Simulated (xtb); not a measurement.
# C3H9ClGe (chlorotrimethylgermane): GFN1-xTB

Wanted: ionisation and attachment energies of C3H9ClGe (chlorotrimethylgermane). 

Program for the calculation: xtb 6.7.1.

6 further runs of the same task are left out: 6 set aside as unsound or not needed.

### 1 The system as given

The species is C3H9ClGe (14 atoms), meant as a singlet with charge 0. As SMILES, `[CH3][Ge]([CH3])([CH3])[Cl]`. Geometry: optimised at GFN2-xTB.

Bond lengths: C1–Ge2 1.993 Å, Ge2–C3 1.993 Å, Ge2–C4 1.993 Å, Ge2–Cl5 2.133 Å, C1–H6 1.086 Å, C1–H7 1.085 Å, C1–H8 1.086 Å, C3–H9 1.086 Å, C3–H10 1.086 Å, C3–H11 1.085 Å, C4–H12 1.085 Å, C4–H13 1.086 Å, C4–H14 1.086 Å. Some angles: C1–Ge2–C3 112.1°, C1–Ge2–C4 112.1°, C1–Ge2–Cl5 106.7°, C3–Ge2–C4 112.2°, C3–Ge2–Cl5 106.7°, C4–Ge2–Cl5 106.6°, Ge2–C1–H6 110.4°, Ge2–C1–H7 110.6°, Ge2–C1–H8 110.4°, Ge2–C3–H9 110.4°.

### 2 Ionisation and attachment energies at GFN1-xTB

The input, geom.xyz:

```xyz
14

C     -1.82978     0.53473     0.19440
Ge     0.10619     0.31951    -0.22584
C      1.24072     0.37589     1.41142
C      0.45947    -1.30157    -1.32950
Cl     0.66425     2.00081    -1.41455
H     -1.99918     1.46062     0.73641
H     -2.18249    -0.29127     0.80378
H     -2.41486     0.56340    -0.72026
H      1.07564     1.30189     1.95458
H      2.29239     0.31946     1.14581
H      1.00544    -0.45586     2.06784
H      0.20603    -2.20134    -0.77792
H      1.50864    -1.35010    -1.60628
H     -0.13244    -1.27617    -2.23990
```

Run with:

```
$ xtb geom.xyz --acc 0.001 --vipea -P 1 > run.log 2> xtb.err
```

The program printed:

```text
* xtb version 6.7.1
[...]
          :  # basis functions                  50          :
[...]
          :  # electrons                        32          :
[...]
          :  Hamiltonian                  GFN1-xTB          :
[...]
          :  net charge                          0          :
          :  unpaired electrons                  0          :
[...]
   *** convergence criteria satisfied after 15 iterations ***
[...]
         ::                     SUMMARY                     ::
         :::::::::::::::::::::::::::::::::::::::::::::::::::::
         :: total energy             -17.157635487096 Eh    ::
         :: gradient norm              0.030525598980 Eh/a0 ::
         :: HOMO-LUMO gap              6.884534863909 eV    ::
         ::.................................................::
         :: SCC energy               -17.330841014308 Eh    ::
         :: -> electrostatic           0.009514773962 Eh    ::
         :: repulsion energy           0.178575812440 Eh    ::
         :: dispersion energy         -0.005370285228 Eh    ::
         :: halogen bond corr.         0.000000000000 Eh    ::
         :: add. restraining           0.000000000000 Eh    ::
         :: total charge               0.000000000000 e     ::
         :::::::::::::::::::::::::::::::::::::::::::::::::::::
[...]
        17        1.0000            0.0057045               0.1552 (HOMO)
        18        0.0000            0.0338858               0.9221 (LUMO)
[...]
     #   Z sym  total        # sym  WBO       # sym  WBO       # sym  WBO
 ---------------------------------------------------------------------------
     1   6 C    3.931 --     7 H    0.968     6 H    0.967     8 H    0.967
                             2 Ge   0.887
     2  32 Ge   4.013 --     5 Cl   1.003     4 C    0.887     1 C    0.887
                             3 C    0.886
     3   6 C    3.931 --    11 H    0.968     9 H    0.967    10 H    0.967
                             2 Ge   0.886
     4   6 C    3.931 --    12 H    0.968    13 H    0.967    14 H    0.967
                             2 Ge   0.887
     5  17 Cl   1.226 --     2 Ge   1.003
     6   1 H    1.072 --     1 C    0.967
     7   1 H    1.058 --     1 C    0.968
     8   1 H    1.072 --     1 C    0.967
     9   1 H    1.072 --     3 C    0.967
[...]
          | TOTAL ENERGY              -17.244718986250 Eh   |
          | GRADIENT NORM               0.105873363515 Eh/α |
          | HOMO-LUMO GAP               0.766853381656 eV   |
           -------------------------------------------------
[...]
```

Standard error:

```text
normal termination of xtb
```

Run time: 0.22 s. Hardware: 1 thread of Intel Xeon at 2.50GHz (Skylake/Cascade Lake), shared host.

### 3 Summary of results

At GFN1-xTB:

| quantity | value |
| --- | --- |
| total energy | -17.15764 Eh |
| dispersion energy | -14.10 kJ/mol |
| vertical ionisation energy (program's own) | 9.42 eV |
| vertical electron affinity (program's own) | -2.48 eV |
